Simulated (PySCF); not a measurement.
# BFH₅OSb: NMR shieldings, spin-spin couplings, relativistic core levels, part 2 of 2

PySCF 2.14.0. Atoms count from 0. The steps go on from the part before.

## 7. NMR shieldings: PBE0/pcJ-1 Sb:dyall-v2z, non-relativistic

The job: settings as JSON, then the geometry in Å.

```
{"job": {"kind": "hnmr", "xc": "PBE0", "basis": {"default": "pcJ-1", "Sb": "dyall-v2z"}, "rel": "nr"}, "charge": 0, "multiplicity": 1}
O      1.058778    -0.418800    -0.089342
B      2.180848     0.307699     0.067764
F      2.073003     1.616402    -0.068085
Sb    -2.040865     0.543985    -0.456903
H      1.190425    -1.363990     0.030234
H      3.256805    -0.180409     0.322726
H     -1.890640    -1.133596    -0.787113
H     -3.741421     0.370584    -0.238661
H     -1.773829     0.283466     1.216779
```

With the program's defaults for keys left out, this is: PBE0/pcJ-1 Sb:dyall-v2z GIAO NMR shielding, non-relativistic, Gaussian nuclei, gas phase.

The log of the run:

```text
non-relativistic SCF
coarse grid: 36048 points
cycle   1  E = -6518.0957462489  dE = -1.941e+02  |g| = 7.541e+00  |ddm| = 2.959e+00
cycle   2  E = -6518.0874645217  dE =  8.282e-03  |g| = 2.413e+00  |ddm| = 1.240e+00
cycle   3  E = -6518.1804246290  dE = -9.296e-02  |g| = 1.329e+00  |ddm| = 1.315e+00
cycle   4  E = -6518.3554226644  dE = -1.750e-01  |g| = 2.863e-01  |ddm| = 6.821e-01
cycle   5  E = -6518.3670336169  dE = -1.161e-02  |g| = 7.015e-02  |ddm| = 1.523e-01
cycle   6  E = -6518.3676502097  dE = -6.166e-04  |g| = 1.610e-02  |ddm| = 4.406e-02
cycle   7  E = -6518.3676846824  dE = -3.447e-05  |g| = 4.730e-03  |ddm| = 9.470e-03
cycle   8  E = -6518.3676872755  dE = -2.593e-06  |g| = 6.425e-04  |ddm| = 3.491e-03
final grid: 74928 points
cycle   9  E = -6518.3677819997  dE = -1.370e-08  |g| = 9.433e-04  |ddm| = 1.673e-03
cycle  10  E = -6518.3677819408  dE =  5.885e-08  |g| = 1.175e-03  |ddm| = 1.602e-03
cycle  11  E = -6518.3677821154  dE = -1.746e-07  |g| = 1.388e-04  |ddm| = 7.569e-04
cycle  12  E = -6518.3677821180  dE = -2.632e-09  |g| = 8.208e-05  |ddm| = 1.565e-04
converged SCF energy = -6518.3677821180
check of the scalar solution
cycle   1  E = -6518.3677821179  dE = -6.518e+03  |FDS-SDF| = 8.208e-05
cycle   2  E = -6518.3677821174  dE =  5.912e-10  |FDS-SDF| = 1.063e-04
cycle   3  E = -6518.3677821189  dE = -1.505e-09  |FDS-SDF| = 9.130e-06
converged, E = -6518.3677821189

Field gradients (au) and densities at the nuclei (bohr^-3)
atom        Vxx        Vyy        Vzz        centre      nuclear mean
  0 O     -0.5813    -0.6987     1.2800        308.257        308.244
  1 B     -0.0871    -0.2466     0.3336         70.636         70.635
  2 F     -0.1590    -1.1765     1.3355        444.648        444.622
  3 Sb     1.7662     1.9389    -3.7051      92652.949      92337.094
  4 H     -0.2147    -0.2420     0.4567          0.455          0.455
  5 H     -0.0955    -0.0956     0.1911          0.457          0.457
  6 H     -0.0587    -0.0667     0.1253          0.395          0.395
  7 H     -0.0568    -0.0647     0.1215          0.394          0.394
  8 H     -0.0592    -0.0664     0.1255          0.394          0.394

Core orbital energies (eV)
atom   shell        mean    spread
  3 Sb 1s       -29261.265   0.000
  3 Sb 2s        -4371.335   0.000
  3 Sb 3s         -863.784   0.000
  3 Sb 4s         -144.140   0.000
  3 Sb 5s          -15.251   0.000
  3 Sb 2p        -4093.243   0.023
  3 Sb 3p         -747.889   0.064
  3 Sb 4p         -104.341   0.161
  3 Sb 3d         -533.439   0.058
  3 Sb 4d          -37.492   0.225

Shielding tensors (ppm)
atom      isotropic    diamagn.    paramagn.     s11        s22        s33       span
  0 O       176.28      392.83     -216.55       9.57     258.32     260.95     251.38
  1 B        76.33      192.52     -116.18      56.41      82.17      90.42      34.00
  2 F       248.36      469.71     -221.35      72.18     284.44     388.46     316.28
  3 Sb     3363.58     5226.06    -1862.48    3289.67    3386.02    3415.04     125.37
  4 H        26.68       30.59       -3.92      21.17      25.07      33.80      12.62
  5 H        26.85       27.49       -0.65      23.90      25.38      31.26       7.35
  6 H        28.46       29.01       -0.55      19.78      22.96      42.65      22.87
  7 H        28.27       27.92        0.35      19.96      21.04      43.81      23.85
  8 H        28.25       28.99       -0.74      19.82      22.64      42.30      22.48
```

It took 38 s on 1 thread of Arm Neoverse V1, shared host; peak memory 1.2 GiB.

## 8. Spin-spin couplings: PBE0/pcJ-1 Sb:dyall-v2z, non-relativistic

Settings changed since step 7:

```diff
@@ -1,2 +1,2 @@
-{"job": {"kind": "hnmr", "xc": "PBE0", "basis": {"default": "pcJ-1", "Sb": "dyall-v2z"}, "rel": "nr"}, "charge": 0, "multiplicity": 1}
+{"job": {"kind": "hj", "xc": "PBE0", "basis": {"default": "pcJ-1", "Sb": "dyall-v2z"}, "rel": "nr", "atoms": [3]}, "charge": 0, "multiplicity": 1}
 O      1.058778    -0.418800    -0.089342
```

Level: PBE0/pcJ-1 Sb:dyall-v2z indirect spin-spin coupling, non-relativistic, Gaussian nuclei, gas phase.

The log of the run:

```text
non-relativistic SCF
coarse grid: 36048 points
cycle   1  E = -6518.0957462489  dE = -1.941e+02  |g| = 7.541e+00  |ddm| = 2.959e+00
cycle   2  E = -6518.0874645217  dE =  8.282e-03  |g| = 2.413e+00  |ddm| = 1.240e+00
cycle   3  E = -6518.1804246290  dE = -9.296e-02  |g| = 1.329e+00  |ddm| = 1.315e+00
cycle   4  E = -6518.3554226644  dE = -1.750e-01  |g| = 2.863e-01  |ddm| = 6.821e-01
cycle   5  E = -6518.3670336169  dE = -1.161e-02  |g| = 7.015e-02  |ddm| = 1.523e-01
cycle   6  E = -6518.3676502097  dE = -6.166e-04  |g| = 1.610e-02  |ddm| = 4.406e-02
cycle   7  E = -6518.3676846824  dE = -3.447e-05  |g| = 4.730e-03  |ddm| = 9.470e-03
cycle   8  E = -6518.3676872755  dE = -2.593e-06  |g| = 6.425e-04  |ddm| = 3.491e-03
final grid: 74928 points
cycle   9  E = -6518.3677819997  dE = -1.370e-08  |g| = 9.433e-04  |ddm| = 1.673e-03
cycle  10  E = -6518.3677819408  dE =  5.885e-08  |g| = 1.175e-03  |ddm| = 1.602e-03
cycle  11  E = -6518.3677821154  dE = -1.746e-07  |g| = 1.388e-04  |ddm| = 7.569e-04
cycle  12  E = -6518.3677821180  dE = -2.632e-09  |g| = 8.208e-05  |ddm| = 1.565e-04
converged SCF energy = -6518.3677821180
two-component SCF
cycle   1  E = -6518.3677821180  dE = -6.518e+03  |FDS-SDF| = 8.208e-05
cycle   2  E = -6518.3677821173  dE =  6.658e-10  |FDS-SDF| = 1.063e-04
cycle   3  E = -6518.3677821188  dE = -1.536e-09  |FDS-SDF| = 9.128e-06
converged, E = -6518.3677821188

Indirect spin-spin couplings
  i        j     bonds      J/Hz   K/1e19 T2/J   anisotropy/Hz
  3 121Sb   0  17O    2      -43.08      109.79         3.9
  3 121Sb   1  11B    1       -0.57       -0.61         1.3
  3 121Sb   2  19F    2        5.51        2.02        19.3
  3 121Sb   4   1H    3        1.85        0.64         5.6
  3 121Sb   5   1H    2        3.13        1.08         1.7
  3 121Sb   6   1H    1      120.12       41.52       446.7
  3 121Sb   7   1H    1      112.16       38.76       459.6
  3 121Sb   8   1H    1      127.62       44.11       450.0
```

Wall time 76 s (1 thread of Arm Neoverse V1, shared host); peak memory 0.94 GiB.

## 9. Shieldings side by side

| run | Sb3 | F2 | H6 | H8 | H7 | O0 | B1 | time |
| --- | --- | --- | --- | --- | --- | --- | --- | --- |
| step 3, PBE0/pcJ-1 Sb:dyall-v2z, spin–orbit | 4251.8 | 253.2 | 30.8 | 30.5 | 30.0 | 178.1 | 77.3 | 2.4 min |
| step 6, PBE0/pcJ-1 Sb:dyall-v2z, spin-free | 3366.7 | 248.5 | 28.3 | 28.0 | 28.1 | 176.3 | 76.3 | 41 s |
| step 7, PBE0/pcJ-1 Sb:dyall-v2z, non-relativistic | 3363.6 | 248.4 | 28.5 | 28.3 | 28.3 | 176.3 | 76.3 | 38 s |

## 10. Results

What follows sums up all 2 parts.

```
                                                                     quantity                                        value
                                                                  point group                                           C1
                                         rotational constants (main isotopes)                        10.78, 0.95, 0.88 GHz
energy from spin-orbit coupling (step 3, PBE0/pcJ-1 Sb:dyall-v2z, spin–orbit)                                   -0.9544 Eh
                     shieldings (step 3, PBE0/pcJ-1 Sb:dyall-v2z, spin–orbit)  O0 178.1, B1 77.3, F2 253.2, Sb3 4251.8 ppm
energy from spin-orbit coupling (step 4, PBE0/pcJ-1 Sb:dyall-v2z, spin–orbit)                                   -0.9544 Eh
       largest reduced coupling (step 4, PBE0/pcJ-1 Sb:dyall-v2z, spin–orbit)      Sb3–O0: J = -55.5 Hz, K = 141·10¹⁹ T²/J
       Sb3 3d5/2 binding energy (step 5, PBE0/pcJ-1 Sb:dyall-v2z, spin–orbit)                     533.0 eV, 3d3/2 542.6 eV
energy from spin-orbit coupling (step 5, PBE0/pcJ-1 Sb:dyall-v2z, spin–orbit)                                   -0.9544 Eh
                      shieldings (step 6, PBE0/pcJ-1 Sb:dyall-v2z, spin-free)  O0 176.3, B1 76.3, F2 248.5, Sb3 3366.7 ppm
               shieldings (step 7, PBE0/pcJ-1 Sb:dyall-v2z, non-relativistic)  O0 176.3, B1 76.3, F2 248.4, Sb3 3363.6 ppm
 largest reduced coupling (step 8, PBE0/pcJ-1 Sb:dyall-v2z, non-relativistic)      Sb3–O0: J = -43.1 Hz, K = 110·10¹⁹ T²/J
```

No frequency check was run at this level, so the end point may be a saddle. In step 3, F2 has the widest tensor, 315 ppm. Couplings to heavy atoms from non-relativistic runs lack large relativistic terms. Sb3 moves most between the runs, by 888 ppm; the labels say what changes from run to run.
